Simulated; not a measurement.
# C3H4BCl, SMILES ClC1=CCB1: vertical energies of changing the electron count

Program: an electronic-structure code, Python API.

`run_ip.py`
```python
import dft


def energy(molecule, charge=0, unpaired=0):
    calc = molecule.calculation().basis(gaussian="def2-SVPD").functional("pbe", dispersion="d3bj")
    if charge:
        calc = calc.charge(charge)
    if unpaired:
        calc = calc.spin("collinear", total=unpaired)
    return calc.run().report["free_energy_ev"]

geometry_ang = [
    ("Cl", (1.2709, 2.3209, 0.9237)),
    ("C", (0.4738, 0.8849, 0.3322)),
    ("C", (0.8861, -0.1513, -0.4655)),
    ("C", (-0.3127, -0.8172, -0.3425)),
    ("B", (-0.964, 0.2463, 0.506)),
    ("H", (1.8525, -0.3687, -0.9539)),
    ("H", (-0.2798, -1.7967, 0.1994)),
    ("H", (-0.8605, -0.889, -1.3285)),
    ("H", (-1.9778, 0.5244, 1.1119)),
]
geometry = dft.Crystal.molecule()
for symbol, xyz in geometry_ang:
    geometry = geometry.atom(symbol, xyz)

parent = energy(geometry, 0, 0)
cation = energy(geometry, 1, 1)
print(f"E(N)   = {parent:.5f} eV")
print(f"E(N-1) = {cation:.5f} eV  (1 unpaired)")
print(f"vertical ionisation energy {cation - parent:.3f} eV")
anion = energy(geometry, -1, 1)
print(f"E(N+1) = {anion:.5f} eV  (1 unpaired)")
print(f"vertical electron affinity {parent - anion:.3f} eV" + ("" if anion < parent else " (unbound in this basis)"))
print(f"fundamental gap IP - EA = {cation + anion - 2 * parent:.3f} eV")
```

```console
$ python run_ip.py
E(N)   = -16355.81934 eV
E(N-1) = -16346.66147 eV  (1 unpaired)
vertical ionisation energy 9.158 eV
E(N+1) = -16356.35229 eV  (1 unpaired)
vertical electron affinity 0.533 eV
fundamental gap IP - EA = 8.625 eV
```

At this unrelaxed geometry removing an electron costs 9.16 eV and adding one releases 0.53 eV.

Caveats:
- Total energies depend on the basis set; only differences at equal settings carry meaning.
- The geometry is a force-field or estimated start, not a minimum of this method, and the basis set is short of its limit. All parts are taken at fixed geometry, without zero-point energy. At an unrelaxed start these energies can be a whole eV from those at the minimum, and a small affinity can change sign.
- The whole script took 24 s on 1 thread of Arm Neoverse V1 (shared host), peak memory 0.29 GiB.
